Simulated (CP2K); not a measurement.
# CH6OSSn (SMILES C[O][SnH2][SH]) at AM1

Aim: the vertical ionisation energy of CH6OSSn at AM1, from 2 runs. 

The results are computed with CP2K 2026.2.

### Step 1. The system as given

The species is CH6OSSn (10 atoms), meant as a singlet with charge 0. SMILES: `C[O][SnH2][SH]`. The shape comes from GFN2-xTB, which is rough for such elements, and wasn't checked as a minimum. This is one conformer, not always the lowest.

Bond lengths: C1–O2 1.398 Å, O2–Sn3 1.984 Å, Sn3–S4 2.394 Å, C1–H5 1.091 Å, C1–H6 1.094 Å, C1–H7 1.091 Å, Sn3–H8 1.684 Å, Sn3–H9 1.711 Å, S4–H10 1.326 Å. Some angles: C1–O2–Sn3 128.4°, O2–Sn3–S4 105.8°, O2–C1–H5 111.8°, O2–C1–H6 112.6°, O2–C1–H7 106.5°, O2–Sn3–H8 96.5°, O2–Sn3–H9 113.0°, S4–Sn3–H8 116.8°, S4–Sn3–H9 111.1°, Sn3–S4–H10 92.7°.

### Step 2. Energy and gradient at AM1

job.inp reads:

```
&global
   project_name job
   run_type ENERGY_FORCE
   print_level MEDIUM
&end global
&force_eval
   method Quickstep
   &dft
      charge 0
      multiplicity 1
      &qs
         method AM1
         eps_default 1.0E-10
         &se
            &coulomb
               cutoff [angstrom] 50
               rc_range [angstrom] 0
            &end coulomb
            &exchange
               cutoff [angstrom] 50
               rc_range [angstrom] 0
            &end exchange
         &end se
      &end qs
      &poisson
         periodic NONE
         poisson_solver ANALYTIC
      &end poisson
      &scf
         scf_guess ATOMIC
         eps_scf 1.0E-06
         max_scf 100
         added_mos 4
         &diagonalization
            algorithm STANDARD
         &end diagonalization
         &mixing
            method DIRECT_P_MIXING
            alpha 0.4
         &end mixing
      &end scf
      &print
         &moments
            periodic F
            reference COM
            max_moment 1
         &end moments
         &mo ON
            energies T
            occupation_numbers T
            ndigits 6
            &each
               qs_scf 0
            &end each
            add_last NUMERIC
         &end mo
         &hirshfeld OFF
         &end hirshfeld
      &end print
   &end dft
   &subsys
      &cell
         abc [angstrom] 15.8 16.5 16.1
         periodic NONE
      &end cell
      &coord
         C      7.002670     9.957240     8.099640
         O      6.951650     8.581720     8.344490
         Sn     8.450550     7.342150     8.736080
         S      9.801270     7.309740     6.759580
         H      7.278670    10.517790     8.994610
         H      7.699250    10.214850     7.296830
         H      5.998730    10.255510     7.794980
         H      7.502160     5.982210     9.028200
         H      9.367040     7.813580    10.101270
         H      8.807620     7.748110     5.998730
      &end coord
   &end subsys
   &print
      &forces ON
      &end forces
   &end print
&end force_eval
```

Launch:

```console
$ OMP_NUM_THREADS=1 cp2k.psmp -i job.inp -o job.out
```

Standard output:

```text
CP2K| version string:                                       CP2K version 2026.2
[...]
 GLOBAL| Method name                                                        CP2K
[...]
 GLOBAL| Run type                                                   ENERGY_FORCE
[...]
                             - Atoms:                                         10
[...]
                             - Spherical basis functions:                     22
[...]
 Number of electrons:                                                         26
[...]
     1 P_Mix/Diag. 0.40E+00    0.0     0.78401982       -24.4999587722 -2.45E+01
[...]
    18 DIIS/Diag.  0.73E-07    0.0     0.00000019       -29.6757401110 -3.68E-12
  *** SCF run converged in    18 steps ***
  Core-core repulsion energy [eV]:                           1480.64905897393805
  Core Hamiltonian energy [eV]:                             -1293.40107446397315
  Two-electron integral energy [eV]:                        -1989.53187979338509
  Electronic energy [eV]:                                   -2288.16701436066569
  Total energy [eV]:                                         -807.51795538672764
  Atomic reference energy [eV]:                               807.27443931792652
  Heat of formation [kcal/mol]:                                -5.61561439734756
[...]
 SE_DIPOLE| Moment [Debye]          0.70622989      -0.54154286      -1.26312115
 SE_DIPOLE| Derivative [a.u.]       0.00000000       0.00000000       0.00000000
 ENERGY| Total FORCE_EVAL ( QS ) energy [hartree]            -29.675740110959751
 FORCES| Atomic forces [hartree/bohr]
 FORCES|   Atom     x               y               z               |f|
 FORCES|      1  8.56592895E-03 -2.57311498E-02  5.94005541E-03   2.77624110E-02
 FORCES|      2 -3.58039086E-02  3.37058639E-02 -1.12799141E-02   5.04503875E-02
 FORCES|      3  2.71004146E-02 -2.62419358E-02  3.54943461E-02   5.17969138E-02
 FORCES|      4  2.71189291E-03 -4.94945535E-04 -2.00642322E-03   3.40955545E-03
 FORCES|      5  6.03822146E-03  8.61435181E-03  1.92254013E-02   2.19153652E-02
 FORCES|      6  1.37549809E-02  1.44775659E-03 -1.50705302E-02   2.04552287E-02
 FORCES|      7 -2.29825055E-02  3.62006467E-03 -6.28793028E-03   2.41005912E-02
 FORCES|      8  1.08219042E-02  1.10310466E-02 -3.94641863E-03   1.59490382E-02
 FORCES|      9 -1.02310302E-02 -5.87506123E-03 -1.77671917E-02   2.13275274E-02
 FORCES|     10  2.41013208E-05 -7.59911652E-05 -4.30139467E-03   4.30213338E-03
 FORCES| Sum     2.98372438E-16 -7.67615138E-16  8.60422844E-16
 FORCES| Total atomic force                                       1.19104432E-15
[...]
```

It took 0.86 s on 1 thread of Intel Xeon 6975P-C (Granite Rapids), shared host; peak memory 0.19 GiB.

### Step 3. The doublet cation at the same level

calc.inp reads:

```
&GLOBAL
  PROJECT calc
  RUN_TYPE ENERGY_FORCE
  PRINT_LEVEL MEDIUM
&END GLOBAL

&FORCE_EVAL
  METHOD QUICKSTEP
  &DFT
    CHARGE 1
    MULTIPLICITY 2
    UNRESTRICTED_KOHN_SHAM T
    &QS
      METHOD AM1
      EPS_DEFAULT 1.0E-10
      &SE
        &COULOMB
          CUTOFF [angstrom] 50
          RC_RANGE [angstrom] 0
        &END COULOMB
        &EXCHANGE
          CUTOFF [angstrom] 50
          RC_RANGE [angstrom] 0
        &END EXCHANGE
      &END SE
    &END QS
    &POISSON
      PERIODIC NONE
      POISSON_SOLVER ANALYTIC
    &END POISSON
    # SCF settings
    &SCF
      SCF_GUESS ATOMIC
      EPS_SCF 1.0E-06
      MAX_SCF 80
      ADDED_MOS 4
      &DIAGONALIZATION
        ALGORITHM STANDARD
      &END DIAGONALIZATION
      &MIXING
        METHOD DIRECT_P_MIXING
        ALPHA 0.4
      &END MIXING
    &END SCF
    &PRINT
      &MOMENTS
        PERIODIC F
        REFERENCE COM
        MAX_MOMENT 1
      &END MOMENTS
      &MO ON
        ENERGIES T
        OCCUPATION_NUMBERS T
        NDIGITS 6
        &EACH
          QS_SCF 0
        &END EACH
        ADD_LAST NUMERIC
      &END MO
      &HIRSHFELD OFF
      &END HIRSHFELD
    &END PRINT
  &END DFT
  # atoms, cell and kinds
  &SUBSYS
    &CELL
      ABC [angstrom] 15.8 16.5 16.1
      PERIODIC NONE
    &END CELL
    &COORD
      C      7.002670     9.957240     8.099640
      O      6.951650     8.581720     8.344490
      Sn     8.450550     7.342150     8.736080
      S      9.801270     7.309740     6.759580
      H      7.278670    10.517790     8.994610
      H      7.699250    10.214850     7.296830
      H      5.998730    10.255510     7.794980
      H      7.502160     5.982210     9.028200
      H      9.367040     7.813580    10.101270
      H      8.807620     7.748110     5.998730
    &END COORD
  &END SUBSYS
  &PRINT
    &FORCES ON
    &END FORCES
  &END PRINT
&END FORCE_EVAL
```

Launch:

```console
$ OMP_NUM_THREADS=1 cp2k.psmp -i calc.inp -o calc.out
```

Standard output:

```text
CP2K| version string:                                       CP2K version 2026.2
[...]
 GLOBAL| Method name                                                        CP2K
[...]
 GLOBAL| Run type                                                   ENERGY_FORCE
[...]
                             - Atoms:                                         10
[...]
                             - Spherical basis functions:                     22
[...]
 Number of electrons:                                                         13
[...]
     1 P_Mix/Diag. 0.40E+00    0.0     0.39215974       -24.0699836394 -2.41E+01
[...]
    40 DIIS/Diag.  0.12E-06    0.0     0.00000062       -29.3352585187 -1.07E-12
  *** SCF run converged in    40 steps ***
  Core-core repulsion energy [eV]:                           1480.64905897393805
  Core Hamiltonian energy [eV]:                             -1250.43079005821437
  Two-electron integral energy [eV]:                        -2056.94249799799763
  Electronic energy [eV]:                                   -2278.90203905721319
  Total energy [eV]:                                         -798.25298008327513
  Atomic reference energy [eV]:                               807.27443931792652
  Heat of formation [kcal/mol]:                               208.03980867715930
[...]
 SE_DIPOLE| Moment [Debye]         -3.20129104       0.17319242       3.42851520
 SE_DIPOLE| Derivative [a.u.]       0.00000000       0.00000000       0.00000000
 ENERGY| Total FORCE_EVAL ( QS ) energy [hartree]            -29.335258518686416
 FORCES| Atomic forces [hartree/bohr]
 FORCES|   Atom     x               y               z               |f|
 FORCES|      1  9.24874359E-03 -1.82663745E-02  7.71798640E-03   2.18807452E-02
 FORCES|      2 -2.51100528E-02  2.39819857E-02 -1.56058077E-02   3.80682496E-02
 FORCES|      3 -3.64845336E-04 -1.70556820E-02  6.51701467E-02   6.73659960E-02
 FORCES|      4  1.83917776E-02 -3.59687297E-03 -2.47787039E-02   3.10673324E-02
 FORCES|      5  5.96907200E-03  8.46115495E-03  1.95950814E-02   2.21627656E-02
 FORCES|      6  1.33153914E-02  8.39315597E-04 -1.58679813E-02   2.07315443E-02
 FORCES|      7 -2.50257803E-02  2.70183566E-03 -6.77913198E-03   2.60681074E-02
 FORCES|      8  9.75723690E-03  4.85252218E-03 -5.85369135E-03   1.23699776E-02
 FORCES|      9 -5.26884185E-03 -4.55222891E-03 -1.74668381E-02   1.88035613E-02
 FORCES|     10 -9.12701207E-04  2.63434427E-03 -6.13106016E-03   6.73518314E-03
 FORCES| Sum    -7.63278329E-17 -9.50628465E-16  4.16333634E-16
 FORCES| Total atomic force                                       1.04060276E-15
[...]
```

It took 0.92 s on 1 thread of Intel Xeon 6975P-C (Granite Rapids), shared host; peak memory 0.19 GiB.

### Step 4. Outcome

At AM1:

| quantity | value |
| --- | --- |
| singlet CH6OSSn: total energy | -29.67574 Eh |
| singlet CH6OSSn: dipole moment | 1.55 D |
| singlet CH6OSSn: HOMO energy | -9.68 eV |
| singlet CH6OSSn: LUMO energy | -1.77 eV |
| singlet CH6OSSn: HOMO–LUMO gap | 7.91 eV |
| singlet CH6OSSn: heat of formation at this unrelaxed shape | -5.6 kcal/mol |
| singlet CH6OSSn: largest force on an atom | 2.664 eV/Å |
| doublet cation: total energy | -29.33526 Eh |
| doublet cation: HOMO energy (highest over α and β) | -15.10 eV |
| doublet cation: LUMO energy (lowest over α and β) | -8.82 eV |
| doublet cation: heat of formation at this unrelaxed shape | 208.0 kcal/mol |
| doublet cation: largest force on an atom | 3.464 eV/Å |
| vertical ionisation energy (to the doublet cation) | 9.265 eV |

**Reading.** Removing an electron at fixed nuclei costs 9.26 eV (214 kcal/mol). The largest force (singlet CH6OSSn) is 2.66 eV/Å: the shape isn't a stationary point for this species at this level.
